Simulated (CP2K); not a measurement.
# CH5FSSi2 (SMILES F[SiH]1[SiH2]CS1) at MNDO

Aim: the vertical electron affinity of CH5FSSi2 at MNDO, from 2 runs. 

The calculation is run with CP2K 2026.2.

2 further runs of the same task are left out: 2 set aside as unsound or not needed.

### 1 The molecule

CH5FSSi2: 10 atoms, total charge 0, spin state singlet. As SMILES, `F[SiH]1[SiH2]CS1`. The shape is that of a GFN2-xTB optimisation.

Bond lengths: F1–Si2 1.618 Å, Si2–Si3 2.314 Å, Si3–C4 1.929 Å, Si2–S5 2.167 Å, C4–S5 1.851 Å, Si2–H6 1.451 Å, Si3–H7 1.465 Å, Si3–H8 1.466 Å, C4–H9 1.087 Å, C4–H10 1.088 Å. Some angles: F1–Si2–Si3 115.8°, F1–Si2–S5 112.3°, Si3–Si2–S5 83.0°, Si2–Si3–C4 83.6°, Si3–C4–S5 103.6°, Si2–S5–C4 89.7°, F1–Si2–H6 101.2°, Si3–Si2–H6 132.3°, S5–Si2–H6 110.5°, Si2–Si3–H7 117.9°.

### 2 Energy and forces at MNDO

The input, job.inp:

```
&FORCE_EVAL
    METHOD QS
    &DFT
        &QS
            METHOD MNDO
            EPS_DEFAULT 1.0E-10
            &SE
                &COULOMB
                    CUTOFF [angstrom] 50
                    RC_RANGE [angstrom] 0
                &END
                &EXCHANGE
                    CUTOFF [angstrom] 50
                    RC_RANGE [angstrom] 0
                &END
            &END
        &END
        &POISSON
            PERIODIC NONE
            POISSON_SOLVER ANALYTIC
        &END
        &SCF
            SCF_GUESS ATOMIC
            EPS_SCF 1.0E-06
            MAX_SCF 80
            ADDED_MOS 4
            &DIAGONALIZATION
                ALGORITHM STANDARD
            &END
            &MIXING
                METHOD DIRECT_P_MIXING
                ALPHA 0.4
            &END
        &END
        &PRINT
            &MOMENTS
                PERIODIC F
                REFERENCE COM
                MAX_MOMENT 1
            &END
            &MO ON
                ENERGIES T
                OCCUPATION_NUMBERS T
                NDIGITS 6
                &EACH
                    QS_SCF 0
                &END
                ADD_LAST NUMERIC
            &END
            &HIRSHFELD OFF
            &END
        &END
    &END
    &SUBSYS
        &CELL
            ABC 14.7 13.9 13.8
            PERIODIC NONE
        &END
        &COORD
            UNIT bohr
            F     -5.1990334     0.1368918     0.8733936
            Si    -2.3526901     1.0998017     1.4372879
            Si     0.8154924    -1.8500419     0.8174766
            C      1.7982445     0.3799861    -1.8935623
            S     -0.6412408     2.8868779    -1.8250975
            H     -2.7975695     2.9428516     3.4181366
            H      2.7951128    -2.0508064     2.7411044
            H      0.1892372    -4.3692358    -0.1477010
            H      1.7645885    -0.4616979    -3.7675092
            H      3.6278584     1.2853539    -1.6535482
        &END
        &TOPOLOGY
            &CENTER_COORDINATES
            &END
        &END
    &END
    &PRINT
        &FORCES ON
        &END
    &END
&END

&GLOBAL
    PROJECT_NAME job
    RUN_TYPE ENERGY_FORCE
    PRINT_LEVEL MEDIUM
&END
```

Command:

```bash
$ OMP_NUM_THREADS=1 cp2k.psmp -i job.inp > job.out 2>&1
```

The program printed:

```text
CP2K| version string:                                       CP2K version 2026.2
[...]
 GLOBAL| Method name                                                        CP2K
[...]
 GLOBAL| Run type                                                   ENERGY_FORCE
[...]
                             - Atoms:                                         10
[...]
                             - Spherical basis functions:                     25
[...]
 Number of electrons:                                                         30
[...]
     1 P_Mix/Diag. 0.40E+00    0.0     0.79285568       -34.2828639743 -3.43E+01
[...]
    21 DIIS/Diag.  0.30E-06    0.0     0.00000042       -39.7961612391 -1.90E-12
  *** SCF run converged in    21 steps ***
  Core-core repulsion energy [eV]:                           1922.88593491986535
  Core Hamiltonian energy [eV]:                             -1759.20832430806331
  Two-electron integral energy [eV]:                        -2493.17246021137908
  Electronic energy [eV]:                                   -3005.79455441375285
  Total energy [eV]:                                        -1082.90861949388750
  Atomic reference energy [eV]:                              1080.21326801646364
  Heat of formation [kcal/mol]:                               -62.15628659354364
[...]
 SE_DIPOLE| Moment [Debye]         -1.73766069       2.58330142      -2.81165817
 SE_DIPOLE| Derivative [a.u.]       0.00000000       0.00000000       0.00000000
 ENERGY| Total FORCE_EVAL ( QS ) energy [hartree]            -39.796161239075900
 FORCES| Atomic forces [hartree/bohr]
 FORCES|   Atom     x               y               z               |f|
 FORCES|      1  2.35435299E-02  5.77051358E-03  1.10888720E-03   2.42657425E-02
 FORCES|      2 -1.46085136E-02  7.57393298E-03 -6.71571768E-03   1.77728443E-02
 FORCES|      3  1.52234870E-02  1.18394081E-02 -1.89349350E-02   2.70269847E-02
 FORCES|      4 -5.66885530E-02  2.19974715E-02  3.12691246E-02   6.83757190E-02
 FORCES|      5  3.25218991E-02 -5.70337293E-02  1.99585775E-02   6.86211703E-02
 FORCES|      6  1.16285472E-02 -1.79001464E-02 -1.56646622E-02   2.64767822E-02
 FORCES|      7 -2.35848156E-02  2.23321497E-03 -2.17624724E-02   3.21688666E-02
 FORCES|      8  6.29110101E-03  2.97760583E-02  1.25523853E-02   3.29204189E-02
 FORCES|      9 -1.70128812E-03 -6.56348300E-03 -6.20436005E-03   9.19063513E-03
 FORCES|     10  7.37460607E-03  2.30675932E-03  4.39317279E-03   8.88852746E-03
 FORCES| Sum     6.73072709E-16 -1.13797860E-15 -9.02056208E-17
 FORCES| Total atomic force                                       1.32520158E-15
[...]
```

Wall time 0.44 s (1 thread of Arm Neoverse N1, shared host); peak memory 0.14 GiB.

### 3 The doublet anion at the same level

The input, calc.inp:

```
&GLOBAL
    PROJECT calc
    RUN_TYPE ENERGY_FORCE
    PRINT_LEVEL MEDIUM
&END

&FORCE_EVAL
    METHOD QUICKSTEP
    &DFT
        CHARGE -1
        MULTIPLICITY 2
        UKS T
        &QS
            METHOD MNDO
            EPS_DEFAULT 1.0E-10
            &SE
                &COULOMB
                    CUTOFF [angstrom] 50
                    RC_RANGE [angstrom] 0
                &END
                &EXCHANGE
                    CUTOFF [angstrom] 50
                    RC_RANGE [angstrom] 0
                &END
            &END
        &END
        &POISSON
            PERIODIC NONE
            POISSON_SOLVER ANALYTIC
        &END
        &SCF
            SCF_GUESS ATOMIC
            EPS_SCF 1.0E-06
            MAX_SCF 150
            ADDED_MOS 2
            &DIAGONALIZATION
                ALGORITHM STANDARD
            &END
            &MIXING
                METHOD DIRECT_P_MIXING
                ALPHA 0.4
            &END
        &END
        &PRINT
            &MOMENTS
                PERIODIC F
                REFERENCE COM
                MAX_MOMENT 1
            &END
            &MO ON
                ENERGIES T
                OCCUPATION_NUMBERS T
                NDIGITS 6
                &EACH
                    QS_SCF 0
                &END
                ADD_LAST NUMERIC
            &END
            &HIRSHFELD OFF
            &END
        &END
    &END
    &SUBSYS
        &CELL
            ABC 14.7 13.9 13.8
            PERIODIC NONE
        &END
        &COORD
            UNIT bohr
            F     -5.1990334     0.1368918     0.8733936
            Si    -2.3526901     1.0998017     1.4372879
            Si     0.8154924    -1.8500419     0.8174766
            C      1.7982445     0.3799861    -1.8935623
            S     -0.6412408     2.8868779    -1.8250975
            H     -2.7975695     2.9428516     3.4181366
            H      2.7951128    -2.0508064     2.7411044
            H      0.1892372    -4.3692358    -0.1477010
            H      1.7645885    -0.4616979    -3.7675092
            H      3.6278584     1.2853539    -1.6535482
        &END
        &TOPOLOGY
            &CENTER_COORDINATES
            &END
        &END
    &END
    &PRINT
        &FORCES ON
        &END
    &END
&END
```

Command:

```bash
$ OMP_NUM_THREADS=1 cp2k.psmp -i calc.inp -o calc.out
```

The program printed:

```text
CP2K| version string:                                       CP2K version 2026.2
[...]
 GLOBAL| Method name                                                        CP2K
[...]
 GLOBAL| Run type                                                   ENERGY_FORCE
[...]
                             - Atoms:                                         10
[...]
                             - Spherical basis functions:                     25
[...]
 Number of electrons:                                                         16
[...]
     1 P_Mix/Diag. 0.40E+00    0.0     0.39206025       -34.5270551001 -3.45E+01
[...]
    27 DIIS/Diag.  0.22E-06    0.0     0.00000091       -39.8355713048 -1.81E-11
  *** SCF run converged in    27 steps ***
  Core-core repulsion energy [eV]:                           1922.88593491986535
  Core Hamiltonian energy [eV]:                             -1786.45665421634021
  Two-electron integral energy [eV]:                        -2440.82060524507961
  Electronic energy [eV]:                                   -3006.86695683888001
  Total energy [eV]:                                        -1083.98102191901467
  Atomic reference energy [eV]:                              1080.21326801646364
  Heat of formation [kcal/mol]:                               -86.88647597260464
[...]
 SE_DIPOLE| Moment [Debye]         -0.30311481       0.16142955      -0.22820124
 SE_DIPOLE| Derivative [a.u.]       0.00000000       0.00000000       0.00000000
 ENERGY| Total FORCE_EVAL ( QS ) energy [hartree]            -39.835571304762404
 FORCES| Atomic forces [hartree/bohr]
 FORCES|   Atom     x               y               z               |f|
 FORCES|      1  7.20596695E-03  7.71475802E-03 -2.48149101E-03   1.08444109E-02
 FORCES|      2 -2.27153539E-03 -4.23448658E-04  4.23885387E-03   4.82773901E-03
 FORCES|      3  1.27280561E-02  1.26825706E-02 -1.85455414E-02   2.58222407E-02
 FORCES|      4 -5.60952191E-02  2.21426175E-02  3.03895863E-02   6.75314451E-02
 FORCES|      5  3.29080893E-02 -5.25778469E-02  1.53973182E-02   6.39096998E-02
 FORCES|      6  5.21055744E-03 -7.74332746E-03 -1.51083893E-02   1.77587290E-02
 FORCES|      7 -1.55878756E-02 -4.00213040E-04 -1.88090181E-02   2.44319708E-02
 FORCES|      8  8.74238351E-03  2.19913137E-02  8.75245875E-03   2.52319774E-02
 FORCES|      9 -1.46020893E-03 -6.60257047E-03 -7.84184459E-03   1.03547416E-02
 FORCES|     10  8.61978587E-03  3.21614664E-03  4.00806723E-03   1.00353829E-02
 FORCES| Sum     5.55111512E-16 -1.02695630E-15  3.88578059E-16
 FORCES| Total atomic force                                       1.23035805E-15
[...]
```

It took 0.52 s on 1 thread of Arm Neoverse N1, shared host; peak memory 0.14 GiB.

### 4 Results

Level: MNDO.

| quantity | value |
| --- | --- |
| singlet CH5FSSi2: total energy | -39.79616 Eh |
| singlet CH5FSSi2: dipole moment | 4.20 D |
| singlet CH5FSSi2: HOMO energy | -9.50 eV |
| singlet CH5FSSi2: LUMO energy | -0.81 eV |
| singlet CH5FSSi2: HOMO–LUMO gap | 8.69 eV |
| singlet CH5FSSi2: heat of formation at this unrelaxed shape | -62.2 kcal/mol |
| singlet CH5FSSi2: largest force on an atom | 3.529 eV/Å |
| doublet anion: total energy | -39.83557 Eh |
| doublet anion: HOMO energy (highest over α and β) | -1.33 eV |
| doublet anion: LUMO energy (lowest over α and β) | 5.82 eV |
| doublet anion: heat of formation at this unrelaxed shape | -86.9 kcal/mol |
| doublet anion: largest force on an atom | 3.473 eV/Å |
| vertical electron affinity (to the doublet anion) | 1.072 eV |

In words: At fixed nuclei the extra electron is bound by 1.07 eV (25 kcal/mol). The largest force (singlet CH5FSSi2) is 3.53 eV/Å: the shape isn't a stationary point for this species at this level. A minimal valence basis can't be trusted even for the sign of an electron affinity.
